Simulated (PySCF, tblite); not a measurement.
# C4H10BNSi: geometry, infrared bands and NMR shifts

Wanted: the infrared bands and NMR shifts of C4H10BNSi (`BN[Si](C)(C)C#C`), by calculation.

The runs use tblite 0.8.0 and PySCF 2.14.0, with density-fitted response routines of our own; the level of theory stands in each step. All values are computed, except where a source is named. Atoms count from 0, in the outputs and in this text.

### 1 The starting structure

17 atoms, charge 0, multiplicity 1; geometry from: force field or distance geometry start.

Bonds of the start (Å): B0–N1 1.53, N1–Si2 1.77, Si2–C3 1.88, Si2–C4 1.85, Si2–C5 1.84, C5–C6 1.22, B0–H7 1.17, B0–H8 1.19, N1–H9 1.06, C3–H10 1.10, C3–H11 1.12, C3–H12 1.11, C4–H13 1.12, C4–H14 1.10, C4–H15 1.11, C6–H16 1.06.

### 2 Optimising the geometry with GFN2-xTB

What the job is given:

```
{"job": {"kind": "relax", "xc": "GFN2-xTB", "basis": "xTB"}, "charge": 0, "multiplicity": 1}
B      2.235200    -0.199100     1.078600
N      0.885800    -0.912800     1.142700
Si    -0.282300    -0.165400     0.039800
C     -1.901400     0.186800     0.927800
C     -0.650700    -1.221600    -1.436800
C      0.285000     1.485900    -0.527100
C      0.673700     2.582500    -0.881700
H      3.007400    -0.120000     1.947800
H      2.520400     0.302200     0.035600
H      1.043900    -1.910300     0.818500
H     -2.720900     0.263400     0.199700
H     -1.852300     1.165500     1.470600
H     -2.087200    -0.611600     1.673300
H     -1.128100    -2.194000    -1.168500
H      0.269200    -1.479900    -1.977100
H     -1.317500    -0.693400    -2.154100
H      1.012500     3.533900    -1.199100
```

On the command line:

```sh
> OMP_NUM_THREADS=1 python probes_run.py task.json out
```

The driver reads the jobs from task.json and runs them one after another.

Log:

```text
step      E/eV     max force
  0    -529.44358    2.345
  1    -529.59431    4.657
  2    -529.65149    2.943
  3    -529.76423    0.791
  4    -529.81571    0.720
  5    -529.93674    1.735
  6    -530.04825    2.038
  7    -530.19073    2.402
  8    -530.34042    0.719
  9    -530.40606    0.561
 10    -530.44206    0.971
 11    -530.47767    0.592
 12    -530.51314    0.519
 13    -530.55752    0.537
 14    -530.58484    0.627
 15    -530.63604    0.510
 16    -530.66288    0.381
 17    -530.69313    0.401
 18    -530.72000    0.427
 19    -530.73816    0.374
 20    -530.74994    0.220
 21    -530.75770    0.186
 22    -530.76380    0.187
 23    -530.76992    0.197
 24    -530.77449    0.148
 25    -530.77736    0.122
 26    -530.77918    0.100
 27    -530.78064    0.095
 28    -530.78221    0.099
 29    -530.78367    0.092
 30    -530.78493    0.083
 31    -530.78638    0.099
 32    -530.78839    0.145
 33    -530.79067    0.158
 34    -530.79261    0.123
 35    -530.79413    0.089
 36    -530.79564    0.094
 37    -530.79738    0.102
 38    -530.79901    0.093
 39    -530.80010    0.072
 40    -530.80084    0.074
 41    -530.80167    0.068
 42    -530.80274    0.107
 43    -530.80369    0.102
 44    -530.80423    0.057
 45    -530.80459    0.048
 46    -530.80502    0.072
 47    -530.80560    0.082
 48    -530.80617    0.076
 49    -530.80657    0.048
 50    -530.80684    0.044
 51    -530.80715    0.063
 52    -530.80757    0.084
 53    -530.80801    0.069
 54    -530.80834    0.047
 55    -530.80863    0.053
 56    -530.80904    0.076
 57    -530.80968    0.114
 58    -530.81038    0.106
 59    -530.81082    0.051
 60    -530.81101    0.041
 61    -530.81117    0.038
 62    -530.81144    0.065
 63    -530.81187    0.081
 64    -530.81237    0.070
 65    -530.81276    0.048
 66    -530.81302    0.044
 67    -530.81323    0.039
 68    -530.81339    0.036
 69    -530.81351    0.023
 70    -530.81361    0.027
 71    -530.81370    0.028
 72    -530.81384    0.034
 73    -530.81398    0.037
 74    -530.81407    0.025
 75    -530.81413    0.018
 76    -530.81420    0.020
 77    -530.81430    0.046
 78    -530.81450    0.078
 79    -530.81484    0.097
 80    -530.81528    0.080
 81    -530.81574    0.066
 82    -530.81624    0.061
 83    -530.81680    0.087
 84    -530.81733    0.095
 85    -530.81772    0.095
 86    -530.81710    0.111
 87    -530.81809    0.036
 88    -530.81823    0.032
 89    -530.81865    0.066
 90    -530.81880    0.044
 91    -530.81898    0.034
 92    -530.81904    0.022
 93    -530.81913    0.020
 94    -530.81929    0.020
 95    -530.81940    0.024
 96    -530.81956    0.022
 97    -530.81968    0.026
 98    -530.81982    0.033
 99    -530.82000    0.046
100    -530.82028    0.061
101    -530.82065    0.054
102    -530.82103    0.057
103    -530.82124    0.087
104    -530.82167    0.052
105    -530.82216    0.067
106    -530.82287    0.075
107    -530.82368    0.114
108    -530.82432    0.046
109    -530.82466    0.031
110    -530.82474    0.026
111    -530.82479    0.029
112    -530.82487    0.017
113    -530.82502    0.022
114    -530.82512    0.036
115    -530.82526    0.037
116    -530.82540    0.039
117    -530.82554    0.032
118    -530.82566    0.029
119    -530.82578    0.048
120    -530.82594    0.046
121    -530.82616    0.044
122    -530.82646    0.040
123    -530.82660    0.077
124    -530.82715    0.072
125    -530.82757    0.051
126    -530.82765    0.100
127    -530.82841    0.088
128    -530.82872    0.048
129    -530.82901    0.064
130    -530.82920    0.028
131    -530.82930    0.028
132    -530.82960    0.048
133    -530.82983    0.056
134    -530.83022    0.061
135    -530.83087    0.041
136    -530.83131    0.043
137    -530.83115    0.162
138    -530.83199    0.052
139    -530.83230    0.044
140    -530.83276    0.047
141    -530.83365    0.084
142    -530.83418    0.102
143    -530.83511    0.109
144    -530.83577    0.220
145    -530.83757    0.120
146    -530.83876    0.055
147    -530.83924    0.116
148    -530.83989    0.059
149    -530.84073    0.039
150    -530.84129    0.034
151    -530.84152    0.042
152    -530.84176    0.046
153    -530.84205    0.049
154    -530.84230    0.040
155    -530.84256    0.039
156    -530.84278    0.058
157    -530.84297    0.071
158    -530.84315    0.063
159    -530.84334    0.064
160    -530.84357    0.043
161    -530.84383    0.037
162    -530.84403    0.033
163    -530.84424    0.036
164    -530.84453    0.043
165    -530.84485    0.040
166    -530.84513    0.036
167    -530.84534    0.028
168    -530.84547    0.070
169    -530.84568    0.036
170    -530.84585    0.025
171    -530.84609    0.040
172    -530.84617    0.029
173    -530.84634    0.034
174    -530.84652    0.027
175    -530.84668    0.031
176    -530.84676    0.048
177    -530.84691    0.068
178    -530.84707    0.030
179    -530.84721    0.030
180    -530.84733    0.025
181    -530.84738    0.018
182    -530.84744    0.012
183    -530.84748    0.014
184    -530.84751    0.011
185    -530.84752    0.009
```

Along the way: (not every step is listed)

| step | energy from step 0 (eV) | largest force (eV/Å) |
| --- | --- | --- |
| 0 | 0.0000 | 2.3447 |
| 1 | -0.1507 | 4.6571 |
| 2 | -0.2079 | 2.9426 |
| 3 | -0.3207 | 0.7907 |
| 4 | -0.3721 | 0.7204 |
| 5 | -0.4932 | 1.7352 |
| 6 | -0.6047 | 2.0379 |
| 7 | -0.7472 | 2.4018 |
| 8 | -0.8968 | 0.7186 |
| 25 | -1.3338 | 0.1216 |
| 42 | -1.3592 | 0.1065 |
| 59 | -1.3672 | 0.0515 |
| 76 | -1.3706 | 0.0203 |
| 93 | -1.3755 | 0.0202 |
| 110 | -1.3812 | 0.0263 |
| 127 | -1.3848 | 0.0878 |
| 144 | -1.3922 | 0.2202 |
| 161 | -1.4003 | 0.0373 |
| 178 | -1.4035 | 0.0299 |
| 180 | -1.4038 | 0.0248 |
| 181 | -1.4038 | 0.0178 |
| 182 | -1.4039 | 0.0122 |
| 183 | -1.4039 | 0.0138 |
| 184 | -1.4039 | 0.0106 |
| 185 | -1.4039 | 0.0087 |

Close pairs (by a distance rule), those that changed most:

| bond | before (Å) | after (Å) | change (Å) |
| --- | --- | --- | --- |
| B0–N1 | 1.528 | 1.393 | -0.135 |
| N1–H9 | 1.061 | 1.010 | -0.051 |
| Si2–C4 | 1.852 | 1.901 | +0.048 |
| C3–H11 | 1.120 | 1.086 | -0.034 |
| C4–H13 | 1.116 | 1.087 | -0.029 |
| C4–H15 | 1.113 | 1.086 | -0.027 |
| Si2–C5 | 1.836 | 1.862 | +0.027 |
| Si2–C3 | 1.880 | 1.903 | +0.023 |

The next job starts from the end point, and lists it.

### 3 Vibrational analysis with GFN2-xTB

What the job is given:

```
{"job": {"kind": "ir", "xc": "GFN2-xTB", "basis": "xTB"}, "charge": 0, "multiplicity": 1}
B      2.281229    -0.816545     0.858849
N      0.963651    -0.437059     1.104774
Si    -0.293184     0.050140    -0.020389
C     -1.918668     0.092761     0.968371
C     -0.376645    -1.143329    -1.497314
C      0.082199     1.764869    -0.642645
C      0.328956     2.868053    -1.052405
H      2.984341    -1.090733     1.756950
H      2.656878    -0.859615    -0.249024
H      0.682922    -0.400419     2.074367
H     -2.742415     0.405031     0.335232
H     -1.862908     0.793178     1.796576
H     -2.168983    -0.883160     1.374893
H     -0.663922    -2.143962    -1.186151
H      0.590564    -1.215406    -1.983920
H     -1.095867    -0.805974    -2.237765
H      0.544854     3.834203    -1.410311
```

Log:

```text
mode    cm-1     km/mol
  1      42.5      4.84
  2      91.0      0.02
  3     100.3      0.40
  4     107.6      0.44
  5     117.0      0.25
  6     150.8      2.08
  7     172.1      1.33
  8     189.8      3.51
  9     268.2      5.83
 10     283.4     17.50
 11     321.0     33.02
 12     336.6     28.89
 13     573.6      5.40
 14     679.3     19.10
 15     680.7     19.01
 16     699.6     18.64
 17     729.1     70.28
 18     739.7     34.34
 19     759.9     21.26
 20     793.7      4.95
 21     827.0    136.02
 22     849.7    150.44
 23     856.7    165.08
 24     861.5    244.88
 25     939.1    120.50
 26    1155.4      8.06
 27    1242.4      9.58
 28    1363.4    404.32
 29    1372.2     30.34
 30    1379.0      7.17
 31    1478.0      0.04
 32    1481.8      0.40
 33    1488.8      0.31
 34    1496.7      0.06
 35    2204.8     37.55
 36    2601.8    202.55
 37    2638.6    182.72
 38    3032.9      3.72
 39    3036.2     49.69
 40    3039.7     30.54
 41    3044.6     26.92
 42    3055.0     16.45
 43    3058.4     34.38
 44    3350.2      1.44
 45    3432.1      3.17
```

Which atoms move in the most intense modes:

| cm⁻¹ | km/mol | atoms |
| --- | --- | --- |
| 827 | 136.0 | Si2 23 %, H14 21 %, H11 20 %, C4 12 % |
| 850 | 150.4 | H13 18 %, Si2 16 %, H12 14 %, H11 12 % |
| 857 | 165.1 | H8 30 %, H7 27 %, B0 20 % |
| 862 | 244.9 | H15 15 %, H10 14 %, Si2 13 % |
| 939 | 120.5 | H8 31 %, H7 20 %, N1 16 %, B0 13 % |
| 1363 | 404.3 | N1 39 %, B0 38 % |
| 2602 | 202.6 | H7 81 %, H8 14 % |
| 2639 | 182.7 | H8 78 %, H7 12 %, B0 10 % |

### 4 Shielding tensors: PBE0/pcSseg-1

Settings changed since step 3:

```diff
@@ -1,2 +1,2 @@
-{"job": {"kind": "ir", "xc": "GFN2-xTB", "basis": "xTB"}, "charge": 0, "multiplicity": 1}
+{"job": {"kind": "nmr", "xc": "PBE0", "basis": "pcSseg-1"}, "charge": 0, "multiplicity": 1}
 B      2.281229    -0.816545     0.858849
```

With the program's defaults for keys left out, this is: GIAO PBE0/pcSseg-1 NMR shielding, non-relativistic, gas phase.

Log:

```text
coarse grid: 14320 points
cycle   1  E = -526.9712462544  dE =  4.835e-01  |g| = 6.019e-01  |ddm| = 3.647e+00
cycle   2  E = -526.9588859404  dE =  1.236e-02  |g| = 6.536e-01  |ddm| = 1.069e+00
cycle   3  E = -527.0568647831  dE = -9.798e-02  |g| = 1.381e-01  |ddm| = 5.384e-01
cycle   4  E = -527.0612101787  dE = -4.345e-03  |g| = 4.200e-02  |ddm| = 1.161e-01
cycle   5  E = -527.0615510512  dE = -3.409e-04  |g| = 2.125e-02  |ddm| = 3.898e-02
cycle   6  E = -527.0616572261  dE = -1.062e-04  |g| = 2.824e-03  |ddm| = 1.520e-02
cycle   7  E = -527.0616589791  dE = -1.753e-06  |g| = 8.565e-04  |ddm| = 3.138e-03
final grid: 132680 points
cycle   8  E = -527.1001642207  dE = -3.614e-05  |g| = 8.318e-03  |ddm| = 2.906e-02
cycle   9  E = -527.1001586666  dE =  5.554e-06  |g| = 9.801e-03  |ddm| = 1.315e-02
cycle  10  E = -527.1001808967  dE = -2.223e-05  |g| = 1.333e-03  |ddm| = 6.965e-03
cycle  11  E = -527.1001812806  dE = -3.838e-07  |g| = 3.909e-04  |ddm| = 1.091e-03
cycle  12  E = -527.1001813092  dE = -2.862e-08  |g| = 1.929e-04  |ddm| = 3.737e-04
cycle  13  E = -527.1001813181  dE = -8.914e-09  |g| = 4.361e-05  |ddm| = 1.473e-04
cycle  14  E = -527.1001813186  dE = -4.482e-10  |g| = 1.055e-05  |ddm| = 4.306e-05
converged SCF energy = -527.1001813186

GIAO shielding tensors (ppm)
atom      isotropic    diamagn.    paramagn.     s11        s22        s33       span
  0 B       57.145     195.244    -138.099     19.678     26.964    124.793    105.115
  1 N      125.769     325.101    -199.332      2.008    149.113    226.187    224.179
  2 Si     368.546     880.921    -512.374    327.977    380.975    396.688     68.711
  3 C      185.818     255.044     -69.226    177.958    185.198    194.298     16.340
  4 C      185.409     255.221     -69.812    174.781    187.089    194.357     19.577
  5 C       93.769     261.865    -168.095     -6.798     -3.375    291.481    298.279
  6 C       86.149     261.670    -175.521      3.973      9.296    245.178    241.205
  7 H       26.485      29.363      -2.877     24.508     26.584     28.364      3.856
  8 H       26.563      31.512      -4.948     23.114     26.473     30.103      6.989
  9 H       26.837      31.968      -5.131     21.873     27.882     30.756      8.884
 10 H       31.454      30.179       1.275     27.331     28.834     38.197     10.867
 11 H       31.319      30.720       0.599     27.332     28.627     37.998     10.666
 12 H       31.544      30.919       0.626     27.533     28.707     38.393     10.861
 13 H       31.583      31.043       0.540     27.385     28.827     38.537     11.152
 14 H       30.828      31.491      -0.663     26.474     28.600     37.409     10.935
 15 H       31.489      30.503       0.986     27.477     28.778     38.213     10.736
 16 H       29.830      33.752      -3.922     24.716     24.859     39.916     15.201
```

Wall time 27 s (1 thread of Intel Xeon Platinum 8488C, shared host); peak memory 0.81 GiB.

The references, computed at this level on geometries of the same kind, shield at (ppm): ¹H TMS 31.72, ¹³C TMS 186.9, ²⁹Si TMS 349.2, ¹⁵N NH3 267.7, ¹¹B BF3·OEt2 100.1. Their shielding less the atom's gives the shift. The references are single molecules in the gas phase, so shifts against H2O, NH3, PH3, H3PO4 or CFCl3 are not on the usual liquid scales and can be off by tens of ppm. Atoms listed in one row are averaged.

| atoms | environment | σ (ppm) | δ (ppm) | δ scaled to CDCl3 |
| --- | --- | --- | --- | --- |
| C6 | terminal alkyne carbon | 86.1 | 100.8 | 96.4 |
| C5 | alkyne carbon | 93.8 | 93.2 | 89.0 |
| C3, C4 | methyl carbon bonded to Si | 185.6 | 1.3 | -0.6 |
| H7, H8 | hydrogen on a boron bonded to N | 26.52 | 5.19 | – |
| H9 | hydrogen on a nitrogen bonded to B, Si | 26.84 | 4.88 | – |
| H16 | hydrogen on a terminal alkyne carbon | 29.83 | 1.89 | 1.88 |
| H10, H11, H12, H13, H14, H15 | hydrogen on a methyl carbon bonded to Si | 31.37 | 0.35 | 0.43 |
| B0 | boron bonded to N, 2 H | 57.1 | 42.9 | – |
| N1 | nitrogen bonded to B, Si, H | 125.8 | 142.0 | – |
| Si2 | silicon bonded to 3 C, N | 368.5 | -19.4 | – |

The scaled column applies a straight-line fit of computed shieldings to shifts measured in CDCl3 (root-mean-square error 0.16 ppm for H, 1.9 ppm for C).

Charges from the same density, by scheme (e):

| atoms | Mulliken | IAO | Hirshfeld | ESP fit |
| --- | --- | --- | --- | --- |
| B0 | 0.15 | 0.00 | 0.11 | 0.29 |
| N1 | -0.65 | -0.63 | -0.25 | -0.71 |
| Si2 | 1.08 | 1.20 | 0.47 | 1.11 |
| C3, C4 | -0.64 | -0.73 | -0.21 | -0.80 |
| C5 | -0.16 | -0.34 | -0.16 | -0.35 |
| C6 | -0.23 | -0.19 | -0.09 | -0.26 |

Mayer bond orders: B0–N1 1.34, N1–Si2 0.89, Si2–C3 0.97, Si2–C4 0.98, Si2–C5 0.86, C5–C6 2.56.

### 5 Outcome

```
                                                               quantity                       value
                              strongest single infrared mode (GFN2-xTB)       1363 cm⁻¹, 404 km/mol
                                           zero-point energy (GFN2-xTB)               81.7 kcal/mol
¹³C shifts against TMS (PBE0/pcSseg-1, means over atoms taken as alike)        100.8, 93.2, 1.3 ppm
 ¹H shifts against TMS (PBE0/pcSseg-1, means over atoms taken as alike)  5.19, 4.88, 1.89, 0.35 ppm
                            ¹¹B shifts against BF3·OEt2 (PBE0/pcSseg-1)                    42.9 ppm
                                 ¹⁵N shifts against NH3 (PBE0/pcSseg-1)                   142.0 ppm
                                ²⁹Si shifts against TMS (PBE0/pcSseg-1)                   -19.4 ppm
```

What this shows: The optimisation took 185 steps and gained 1.404 eV; among the close pairs (by a distance rule), B0–N1 changed most, from 1.528 to 1.393 Å. All 45 modes are real, so the xTB geometry is a minimum. The strongest single mode, at 1363 cm⁻¹, moves mainly N1 and B0. GFN2-xTB is a fitted tight-binding method: band positions and strengths are rough. Its intensities can rank the bands wrongly. At PBE0/pcSseg-1: The widest tensor belongs to C5: span 298 ppm, with a paramagnetic part of -168 ppm.
